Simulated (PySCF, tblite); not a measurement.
# C₇H₁₄FGa: geometry, infrared bands and NMR shifts

What infrared bands and NMR shifts should C₇H₁₄FGa (`C=C[CH2][Ga]([F])[C](C)(C)C`) show?

Computed with tblite 0.8.0 and PySCF 2.14.0, with density-fitted response routines of our own, on a single molecule in the gas phase. Atoms count from 0, in the outputs and in this text.

## 1. The starting structure

23 atoms, charge 0, multiplicity 1; geometry from: force field or distance geometry start.

Bonds of the start (Å): C0–C1 1.36, C1–C2 1.49, C2–Ga3 1.96, Ga3–F4 1.96, Ga3–C5 1.97, C5–C6 1.50, C5–C7 1.50, C5–C8 1.50, C0–H9 1.06, C0–H10 1.09, C1–H11 1.09, C2–H12 1.10, C2–H13 1.13, C6–H14 1.10, C6–H15 1.14, C6–H16 1.12, C7–H17 1.08, C7–H18 1.13, C7–H19 1.11, C8–H20 1.09, C8–H21 1.10, C8–H22 1.13.

## 2. Optimising the geometry with GFN2-xTB

Job settings and geometry (Å):

```
{"job": {"kind": "relax", "xc": "GFN2-xTB", "basis": "xTB"}, "charge": 0, "multiplicity": 1}
C      4.128300    -0.442400     0.576100
C      2.900400    -0.635100     0.026300
C      2.037500     0.529300    -0.317200
Ga     0.257000     0.843800     0.431800
F     -0.016400     2.665500    -0.225800
C     -1.537300     0.089200     0.157800
C     -1.213900    -1.367500     0.283300
C     -2.734200     0.361500     1.014500
C     -1.808100     0.507000    -1.260500
H      4.707500    -1.294700     0.820400
H      4.455500     0.582100     0.751200
H      2.546500    -1.651000    -0.145000
H      1.986400     0.562200    -1.420300
H      2.583000     1.428100     0.090200
H     -1.118100    -1.902300    -0.670900
H     -2.014800    -1.847400     0.934100
H     -0.272900    -1.550800     0.853800
H     -2.769900     1.335800     1.470900
H     -3.621700     0.280200     0.314700
H     -2.864200    -0.445800     1.758100
H     -0.883700     0.458400    -1.837000
H     -2.612700    -0.071700    -1.745000
H     -2.139000     1.592400    -1.237300
```

Launch:

```console
$ OMP_NUM_THREADS=1 python probes_run.py task.json out
```

The driver reads the jobs from task.json and runs them one after another.

Log:

```text
step      E/eV     max force
  0    -762.55349    2.537
  1    -762.91638    1.980
  2    -763.09211    1.197
  3    -763.19455    0.795
  4    -763.27735    0.823
  5    -763.32272    0.903
  6    -763.40220    0.704
  7    -763.44089    0.464
  8    -763.47217    0.359
  9    -763.49203    0.332
 10    -763.50940    0.323
 11    -763.52539    0.365
 12    -763.54243    0.349
 13    -763.55784    0.347
 14    -763.56872    0.223
 15    -763.57734    0.229
 16    -763.58710    0.203
 17    -763.59971    0.333
 18    -763.61543    0.345
 19    -763.63045    0.207
 20    -763.64268    0.228
 21    -763.65516    0.251
 22    -763.67054    0.351
 23    -763.68593    0.281
 24    -763.69793    0.213
 25    -763.70689    0.204
 26    -763.71673    0.279
 27    -763.73055    0.358
 28    -763.74847    0.325
 29    -763.76865    0.338
 30    -763.78998    0.373
 31    -763.81343    0.306
 32    -763.82691    0.466
 33    -763.82952    0.630
 34    -763.85918    0.264
 35    -763.86751    0.197
 36    -763.88104    0.163
 37    -763.88551    0.170
 38    -763.89285    0.152
 39    -763.89708    0.144
 40    -763.90288    0.156
 41    -763.90883    0.202
 42    -763.91489    0.183
 43    -763.91948    0.116
 44    -763.92303    0.125
 45    -763.92657    0.152
 46    -763.93122    0.168
 47    -763.93613    0.149
 48    -763.93937    0.128
 49    -763.94173    0.133
 50    -763.94375    0.109
 51    -763.94735    0.099
 52    -763.94971    0.101
 53    -763.95321    0.143
 54    -763.95585    0.152
 55    -763.95843    0.120
 56    -763.96092    0.106
 57    -763.96361    0.090
 58    -763.96582    0.102
 59    -763.96731    0.122
 60    -763.96866    0.107
 61    -763.97012    0.081
 62    -763.97268    0.079
 63    -763.97374    0.093
 64    -763.97475    0.078
 65    -763.97552    0.049
 66    -763.97649    0.060
 67    -763.97728    0.051
 68    -763.97783    0.050
 69    -763.97825    0.043
 70    -763.97873    0.046
 71    -763.97929    0.045
 72    -763.97980    0.041
 73    -763.98018    0.048
 74    -763.98051    0.057
 75    -763.98094    0.056
 76    -763.98145    0.042
 77    -763.98190    0.040
 78    -763.98218    0.034
 79    -763.98239    0.036
 80    -763.98265    0.039
 81    -763.98305    0.054
 82    -763.98355    0.055
 83    -763.98406    0.060
 84    -763.98453    0.058
 85    -763.98497    0.051
 86    -763.98544    0.049
 87    -763.98592    0.046
 88    -763.98633    0.037
 89    -763.98668    0.036
 90    -763.98703    0.056
 91    -763.98738    0.057
 92    -763.98771    0.051
 93    -763.98800    0.048
 94    -763.98830    0.033
 95    -763.98876    0.048
 96    -763.98913    0.044
 97    -763.98964    0.042
 98    -763.99002    0.039
 99    -763.99036    0.036
100    -763.99069    0.036
101    -763.99103    0.044
102    -763.99135    0.048
103    -763.99164    0.051
104    -763.99192    0.047
105    -763.99224    0.043
106    -763.99260    0.046
107    -763.99280    0.067
108    -763.99310    0.038
109    -763.99339    0.046
110    -763.99385    0.059
111    -763.99420    0.055
112    -763.99469    0.041
113    -763.99499    0.034
114    -763.99518    0.028
115    -763.99532    0.056
116    -763.99549    0.028
117    -763.99571    0.027
118    -763.99595    0.030
119    -763.99614    0.036
120    -763.99644    0.039
121    -763.99675    0.037
122    -763.99712    0.037
123    -763.99752    0.039
124    -763.99804    0.062
125    -763.99876    0.075
126    -763.99963    0.065
127    -764.00046    0.056
128    -764.00110    0.084
129    -764.00154    0.054
130    -764.00207    0.075
131    -764.00275    0.072
132    -764.00344    0.044
133    -764.00426    0.053
134    -764.00527    0.100
135    -764.00663    0.161
136    -764.00766    0.138
137    -764.00961    0.132
138    -764.01067    0.105
139    -764.01205    0.072
140    -764.01276    0.108
141    -764.01352    0.119
142    -764.01418    0.109
143    -764.01486    0.055
144    -764.01535    0.064
145    -764.01575    0.050
146    -764.01622    0.051
147    -764.01689    0.086
148    -764.01772    0.100
149    -764.01884    0.147
150    -764.02028    0.083
151    -764.02175    0.108
152    -764.02383    0.099
153    -764.02562    0.119
154    -764.02785    0.083
155    -764.02900    0.122
156    -764.02995    0.067
157    -764.03002    0.194
158    -764.03058    0.054
159    -764.03115    0.049
160    -764.03152    0.044
161    -764.03208    0.074
162    -764.03247    0.040
163    -764.03280    0.043
164    -764.03313    0.062
165    -764.03353    0.047
166    -764.03395    0.036
167    -764.03427    0.036
168    -764.03463    0.035
169    -764.03497    0.029
170    -764.03523    0.031
171    -764.03553    0.034
172    -764.03578    0.030
173    -764.03600    0.024
174    -764.03615    0.017
175    -764.03621    0.027
176    -764.03628    0.019
177    -764.03633    0.013
178    -764.03638    0.014
179    -764.03645    0.018
180    -764.03651    0.023
181    -764.03658    0.020
182    -764.03664    0.023
183    -764.03672    0.018
184    -764.03680    0.019
185    -764.03688    0.020
186    -764.03696    0.022
187    -764.03706    0.027
188    -764.03718    0.027
189    -764.03734    0.027
190    -764.03750    0.024
191    -764.03766    0.022
192    -764.03781    0.020
193    -764.03794    0.020
194    -764.03806    0.016
195    -764.03816    0.018
196    -764.03824    0.016
197    -764.03829    0.018
198    -764.03832    0.012
199    -764.03835    0.011
200    -764.03838    0.012
201    -764.03841    0.012
202    -764.03845    0.013
203    -764.03851    0.014
204    -764.03856    0.013
205    -764.03860    0.013
206    -764.03864    0.013
207    -764.03868    0.016
208    -764.03874    0.017
209    -764.03880    0.013
210    -764.03884    0.011
211    -764.03887    0.010
```

Along the way: (not every step is listed)

| step | energy from step 0 (eV) | largest force (eV/Å) |
| --- | --- | --- |
| 0 | 0.0000 | 2.5375 |
| 1 | -0.3629 | 1.9796 |
| 2 | -0.5386 | 1.1967 |
| 3 | -0.6411 | 0.7953 |
| 4 | -0.7239 | 0.8231 |
| 5 | -0.7692 | 0.9028 |
| 6 | -0.8487 | 0.7039 |
| 7 | -0.8874 | 0.4640 |
| 8 | -0.9187 | 0.3592 |
| 27 | -1.1771 | 0.3583 |
| 46 | -1.3777 | 0.1685 |
| 65 | -1.4220 | 0.0493 |
| 84 | -1.4310 | 0.0576 |
| 103 | -1.4381 | 0.0510 |
| 122 | -1.4436 | 0.0365 |
| 141 | -1.4600 | 0.1192 |
| 160 | -1.4780 | 0.0439 |
| 179 | -1.4830 | 0.0185 |
| 198 | -1.4848 | 0.0119 |
| 206 | -1.4851 | 0.0130 |
| 207 | -1.4852 | 0.0157 |
| 208 | -1.4852 | 0.0166 |
| 209 | -1.4853 | 0.0131 |
| 210 | -1.4854 | 0.0114 |
| 211 | -1.4854 | 0.0098 |

Close pairs (by a distance rule), those that changed most:

| bond | before (Å) | after (Å) | change (Å) |
| --- | --- | --- | --- |
| Ga3–C5 | 1.966 | 2.134 | +0.168 |
| Ga3–F4 | 1.956 | 1.788 | -0.168 |
| C2–Ga3 | 1.957 | 2.118 | +0.161 |
| C6–H15 | 1.138 | 1.092 | -0.046 |
| C8–H22 | 1.135 | 1.092 | -0.043 |
| C7–H18 | 1.133 | 1.092 | -0.041 |
| C2–H13 | 1.128 | 1.093 | -0.034 |
| C0–C1 | 1.359 | 1.328 | -0.031 |

The final coordinates are the input of the step that follows.

## 3. Harmonic vibrations with GFN2-xTB

Job settings and geometry (Å):

```
{"job": {"kind": "ir", "xc": "GFN2-xTB", "basis": "xTB"}, "charge": 0, "multiplicity": 1}
C      3.186338    -0.797189     1.168392
C      2.861900    -0.417080    -0.061677
C      2.429776     0.942234    -0.425177
Ga     0.326439     1.172151    -0.514782
F     -0.045624     2.843651    -1.028567
C     -1.406611    -0.000461    -0.096635
C     -0.989938    -1.463793    -0.033153
C     -1.982928     0.461124     1.238125
C     -2.412376     0.245586    -1.215010
H      3.498611    -1.802721     1.392712
H      3.154198    -0.106462     1.996827
H      2.902121    -1.138262    -0.870673
H      2.774836     1.244584    -1.417533
H      2.747544     1.686834     0.309856
H     -0.580701    -1.792095    -0.989720
H     -1.850055    -2.092404     0.205078
H     -0.230688    -1.617856     0.734359
H     -2.205710     1.529420     1.205666
H     -2.907847    -0.076523     1.457773
H     -1.276863     0.277906     2.049894
H     -2.037057    -0.140670    -2.164403
H     -3.360740    -0.246696    -0.991046
H     -2.599379     1.315708    -1.326406
```

Log:

```text
mode    cm-1     km/mol
  1      10.6      0.08
  2      30.1      3.05
  3      37.6      1.27
  4      59.9      2.12
  5      84.6      3.84
  6      97.5     10.93
  7     167.9      1.75
  8     185.2      7.50
  9     207.5      2.40
 10     222.3      0.09
 11     228.9      7.38
 12     252.7      0.33
 13     276.4      0.08
 14     372.9     16.50
 15     374.2     16.94
 16     377.1     16.32
 17     418.0     74.36
 18     433.5     43.46
 19     485.3     10.26
 20     650.7     11.46
 21     660.7     25.05
 22     834.0      0.78
 23     866.4     20.31
 24     944.3      5.54
 25     961.2      0.03
 26     963.1      0.27
 27     965.3      0.44
 28    1000.3      4.46
 29    1014.2     15.83
 30    1019.5      2.74
 31    1022.7      2.10
 32    1042.1     35.01
 33    1157.7    123.36
 34    1167.8     23.11
 35    1223.0      7.97
 36    1229.6      7.83
 37    1290.3      2.24
 38    1394.4      7.00
 39    1395.4      1.29
 40    1397.8      5.08
 41    1415.8      0.54
 42    1428.3      2.60
 43    1472.5      0.74
 44    1476.4      0.17
 45    1477.0      0.21
 46    1488.8      4.37
 47    1491.3      5.28
 48    1493.1      5.87
 49    1670.4     23.27
 50    2923.7     17.95
 51    2928.2     18.86
 52    2969.0      9.09
 53    2972.2     14.40
 54    2976.9      7.46
 55    2979.6    146.52
 56    2981.9     24.98
 57    2983.1     16.01
 58    2985.2      6.78
 59    2988.6     63.44
 60    2996.5     22.48
 61    3027.5     40.61
 62    3085.2     26.25
 63    3123.3     43.44
```

Which atoms move in the most intense modes:

| cm⁻¹ | km/mol | atoms |
| --- | --- | --- |
| 418 | 74.4 | F4 49 %, Ga3 13 % |
| 434 | 43.5 | F4 23 %, C2 18 %, Ga3 13 %, C1 11 % |
| 1042 | 35.0 | H12 38 %, H13 35 %, C2 20 % |
| 1158 | 123.4 | C5 21 % |
| 2980 | 146.5 | H15 56 %, H21 18 % |
| 2989 | 63.4 | H14 52 %, H20 23 % |
| 3028 | 40.6 | H11 91 % |
| 3123 | 43.4 | H9 78 %, H10 12 % |

## 4. NMR shieldings: PBE0/pcSseg-1

Settings changed since step 3:

```diff
@@ -1,2 +1,2 @@
-{"job": {"kind": "ir", "xc": "GFN2-xTB", "basis": "xTB"}, "charge": 0, "multiplicity": 1}
+{"job": {"kind": "nmr", "xc": "PBE0", "basis": "pcSseg-1"}, "charge": 0, "multiplicity": 1}
 C      3.186338    -0.797189     1.168392
```

Level: GIAO PBE0/pcSseg-1 NMR shielding, non-relativistic, gas phase.

Log:

```text
coarse grid: 83584 points
cycle   1  E = -2298.7579741303  dE = -1.330e-03  |g| = 1.231e+00  |ddm| = 4.209e+00
cycle   2  E = -2298.4323720900  dE =  3.256e-01  |g| = 1.903e+00  |ddm| = 1.906e+00
cycle   3  E = -2298.9402530754  dE = -5.079e-01  |g| = 3.143e-01  |ddm| = 1.311e+00
cycle   4  E = -2298.9558796031  dE = -1.563e-02  |g| = 8.194e-02  |ddm| = 2.433e-01
cycle   5  E = -2298.9568315351  dE = -9.519e-04  |g| = 1.922e-02  |ddm| = 6.796e-02
cycle   6  E = -2298.9569047396  dE = -7.320e-05  |g| = 5.757e-03  |ddm| = 2.015e-02
cycle   7  E = -2298.9569117451  dE = -7.005e-06  |g| = 2.041e-03  |ddm| = 6.584e-03
final grid: 178560 points
cycle   8  E = -2298.9569504461  dE =  1.108e-06  |g| = 3.090e-03  |ddm| = 5.536e-03
cycle   9  E = -2298.9569470598  dE =  3.386e-06  |g| = 4.879e-03  |ddm| = 6.922e-03
cycle  10  E = -2298.9569527193  dE = -5.659e-06  |g| = 2.726e-04  |ddm| = 4.077e-03
cycle  11  E = -2298.9569527365  dE = -1.716e-08  |g| = 6.231e-05  |ddm| = 2.972e-04
cycle  12  E = -2298.9569527373  dE = -7.772e-10  |g| = 9.948e-06  |ddm| = 6.216e-05
converged SCF energy = -2298.9569527373

GIAO shielding tensors (ppm)
atom      isotropic    diamagn.    paramagn.     s11        s22        s33       span
  0 C       69.603     254.870    -185.267    -43.435     94.375    157.869    201.304
  1 C       40.504     256.663    -216.159    -84.003     41.431    164.085    248.088
  2 C      148.654     255.062    -106.408    120.890    151.000    174.072     53.182
  3 Ga    1435.568    2641.569   -1206.001   1174.139   1367.084   1765.482    591.343
  4 F      284.275     479.276    -195.001    107.870    333.363    411.592    303.722
  5 C      131.332     249.660    -118.327    111.411    117.227    165.359     53.948
  6 C      153.409     249.845     -96.436    138.011    140.894    181.324     43.313
  7 C      156.511     248.919     -92.408    139.989    145.180    184.364     44.375
  8 C      156.086     247.968     -91.882    139.434    144.321    184.503     45.068
  9 H       26.648      29.694      -3.046     23.289     25.971     30.684      7.395
 10 H       26.319      32.100      -5.781     22.559     26.027     30.371      7.811
 11 H       25.141      31.961      -6.820     22.433     25.068     27.921      5.489
 12 H       29.306      30.533      -1.227     25.225     28.528     34.165      8.940
 13 H       29.081      31.784      -2.703     25.339     28.658     33.245      7.906
 14 H       30.001      33.311      -3.310     26.522     28.300     35.181      8.659
 15 H       30.674      32.351      -1.677     27.216     28.159     36.648      9.432
 16 H       29.738      33.649      -3.911     25.066     28.789     35.359     10.294
 17 H       29.865      31.574      -1.709     25.488     28.642     35.465      9.977
 18 H       30.776      31.316      -0.540     27.525     27.909     36.894      9.369
 19 H       30.164      32.299      -2.135     25.758     28.823     35.912     10.154
 20 H       30.278      31.199      -0.922     26.282     28.372     36.179      9.896
 21 H       30.875      30.608       0.267     27.592     28.085     36.949      9.357
 22 H       29.666      30.788      -1.122     24.890     28.916     35.191     10.301
```

Run time: 77 s. Hardware: 1 thread of Arm Neoverse V1, shared host; peak memory 1.1 GiB.

Shifts follow as δ = σ(reference) − σ, with reference shieldings (ppm) from runs at the same level and on the same kind of geometry: 1H TMS 31.72, 13C TMS 186.9, 19F CFCl3 170.9. The references are single molecules in the gas phase, so shifts against H2O, NH3, PH3, H3PO4 or CFCl3 are not on the usual liquid scales and can be off by tens of ppm. Atoms listed in one row are averaged.

| atoms | environment | σ (ppm) | δ (ppm) |
| --- | --- | --- | --- |
| C1 | alkene CH | 40.5 | 146.4 |
| C0 | terminal =CH2 carbon | 69.6 | 117.3 |
| C5 | fully substituted sp3 carbon bonded to Ga | 131.3 | 55.6 |
| C2 | allylic sp3 CH2 bonded to Ga | 148.7 | 38.3 |
| C6, C7, C8 | methyl carbon | 155.3 | 31.6 |
| H11 | hydrogen on an alkene CH | 25.14 | 6.58 |
| H10 | hydrogen on a terminal =CH2 carbon | 26.32 | 5.40 |
| H9 | hydrogen on a terminal =CH2 carbon | 26.65 | 5.07 |
| H12, H13 | hydrogen on an allylic sp3 CH2 bonded to Ga | 29.19 | 2.52 |
| H14, H15, H16, H17, H18 and 4 more | hydrogen on a methyl carbon | 30.23 | 1.49 |
| Ga3 | Ga bonded to 2 C, F | 1436 | – |
| F4 | fluorine bonded to Ga | 284.3 | -113.3 |

The run also stored atomic charges by several schemes (e):

| atoms | Mulliken | IAO | Hirshfeld | ESP fit |
| --- | --- | --- | --- | --- |
| C0 | -0.17 | -0.35 | -0.12 | -0.59 |
| C1 | -0.22 | -0.12 | -0.05 | 0.08 |
| C2 | -0.50 | -0.51 | -0.17 | -0.56 |
| Ga3 | 1.05 | 0.92 | 0.55 | 0.77 |
| F4 | -0.52 | -0.54 | -0.34 | -0.48 |
| C5 | -0.83 | -0.15 | -0.05 | 0.41 |
| C6, C7, C8 | -0.16 | -0.41 | -0.13 | -0.47 |

Mayer bond orders: C0–C1 1.94, C1–C2 1.05, C2–Ga3 0.79, Ga3–F4 0.81, Ga3–C5 0.74, C5–C6 1.00, C5–C7 1.01, C5–C8 1.01.

## 5. What came out

| quantity | value |
| --- | --- |
| strongest single infrared mode (GFN2-xTB) | 2980 cm⁻¹, 147 km/mol |
| zero-point energy (GFN2-xTB) | 117.0 kcal/mol |
| 13C shifts against TMS (PBE0/pcSseg-1, means over atoms taken as alike) | 146.4, 117.3, 55.6, 38.3, 31.6 ppm |
| 1H shifts against TMS (PBE0/pcSseg-1, means over atoms taken as alike) | 6.58, 5.40, 5.07, 2.52, 1.49 ppm |
| 19F shifts against CFCl3 (PBE0/pcSseg-1) | -113.3 ppm |
| shieldings of Ga (PBE0/pcSseg-1) | Ga3 1435.6 ppm |

In words: The optimisation took 211 steps and gained 1.485 eV; among the close pairs (by a distance rule), Ga3–C5 changed most, from 1.966 to 2.134 Å. All 63 modes are real, so the xTB geometry is a minimum. Unscaled tight-binding wavenumbers are off by several per cent, some by more. Its intensities can rank the bands wrongly. The most deshielded carbon is C1 (alkene CH), at 146.4 ppm: the olefinic region. H11 (hydrogen on an alkene CH) lies farthest downfield among hydrogen, at 6.58 ppm; attached to an sp2 carbon and in the plane of the double bond. At PBE0/pcSseg-1: The widest tensor belongs to Ga3: span 591 ppm, with a paramagnetic part of -1206 ppm. Spin-orbit coupling is left out, which matters for shieldings and couplings at and beside the heavy atoms.
